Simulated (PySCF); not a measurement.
# InF (SMILES [F][In]) at SVWN5/def2-TZVPP (core potential)

Aim: the energy change on altering one bond length of InF at SVWN5/def2-TZVPP (core potential), from 2 runs. The job is set up through a Python script.

Program for the calculation: PySCF 2.14.0.

4 further runs of the same task are left out: 4 set aside as unsound or not needed. Runs told in other sessions of the task aren't counted.

## 1. The structure to begin with

InF has 2 atoms, charge 0, and is taken as a singlet. SMILES: `[F][In]`. The shape comes from GFN2-xTB, which is rough for such elements, and wasn't checked as a minimum.

Bond lengths: F1–In2 2.025 Å.

## 2. The energy at SVWN5/def2-TZVPP (core potential)

Contents of input.py:

```python
from pyscf import gto, dft

mol = gto.Mole()
mol.atom = '''
F    0.000000   0.000000   0.000000
In   0.000000   0.000000   2.025490
'''
mol.ecp = {'In': 'def2-svp'}
mol.charge = 0
mol.verbose = 3
mol.max_memory = 1860
mol.basis = 'def2-tzvpp'
mol.build()

mf = dft.RKS(mol)
mf.xc = 'svwn'
mf.conv_tol = 1e-10
mf.grids.level = 5
mf.kernel()
if not mf.converged:
    mf = mf.newton().run(mf.mo_coeff, mf.mo_occ)

e_final = mf.e_tot
print('E = %.10f Eh' % e_final)
```

Launch:

```bash
$ OMP_NUM_THREADS=1 python input.py
```

The log of the run:

```text
converged SCF energy = -289.145481656081
E = -289.1454816561 Eh
```

Wall time 3.6 s (1 thread of Arm Neoverse V2, shared host); peak memory 0.25 GiB.

## 3. The distorted shape, same level

Contents of start.xyz:

```xyz
2
FIn
F      0.000000     0.000000    -0.607610
In     0.000000     0.000000     2.025490
```

Contents of job.py:

```python
from pyscf import gto, dft

molecule = gto.M(
    atom='start.xyz',
    spin=0,
    basis='def2-tzvpp',
    max_memory=1860,
    verbose=4,
    ecp={'In': 'def2-svp'},
)

mf = dft.RKS(molecule, xc='svwn')
mf.conv_tol = 1e-10
mf.grids.level = 5
mf.kernel()
if not mf.converged:
    mf = mf.newton().run(mf.mo_coeff, mf.mo_occ)

etot = mf.e_tot
print('Final energy', etot)
```

Launch:

```bash
$ OMP_NUM_THREADS=1 python job.py
```

The log of the run:

```text
PySCF version 2.14.0

[INPUT] num. atoms = 2
[INPUT] num. electrons = 30
[INPUT] charge = 0
[INPUT] spin (= nelec alpha-beta = 2S) = 0
[INPUT] symmetry False subgroup None
[INPUT] Mole.unit = angstrom
[INPUT] Symbol           X                Y                Z      unit          X                Y                Z       unit  Magmom
[INPUT]  1 F      0.000000000000   0.000000000000  -0.607610000000 AA    0.000000000000   0.000000000000  -1.148216490547 Bohr   0.0
[INPUT]  2 In     0.000000000000   0.000000000000   2.025490000000 AA    0.000000000000   0.000000000000   3.827621368045 Bohr   0.0

nuclear repulsion = 37.983552794759
number of shells = 27
number of NR pGTOs = 137
number of NR cGTOs = 81
basis = def2-tzvpp
ecp = {'In': 'def2-svp'}

[... 63 lines left out ...]
converged SCF energy = -289.092554048956
Final energy -289.09255404895646
```

Wall time 4.2 s (1 thread of Arm Neoverse V2, shared host); peak memory 0.25 GiB.

## 4. Outcome

At SVWN5/def2-TZVPP (core potential):

| quantity | value |
| --- | --- |
| first shape: total energy | -289.14548 Eh |
| first shape: dipole moment | 3.30 D |
| first shape: HOMO energy | -6.77 eV |
| first shape: LUMO energy | -2.47 eV |
| first shape: HOMO–LUMO gap | 4.30 eV |
| distorted shape: total energy | -289.09255 Eh |
| distorted shape: dipole moment | 6.68 D |
| distorted shape: HOMO energy | -5.80 eV |
| distorted shape: LUMO energy | -3.23 eV |
| distorted shape: HOMO–LUMO gap | 2.57 eV |
| energy change with the F1–In2 bond stretched from 2.025 to 2.633 Å | 1.440 eV |

With the F1–In2 bond stretched from 2.025 to 2.633 Å the energy rises by 1.44 eV (139 kJ/mol). The first shape isn't relaxed at this level, so the change isn't measured from a minimum.
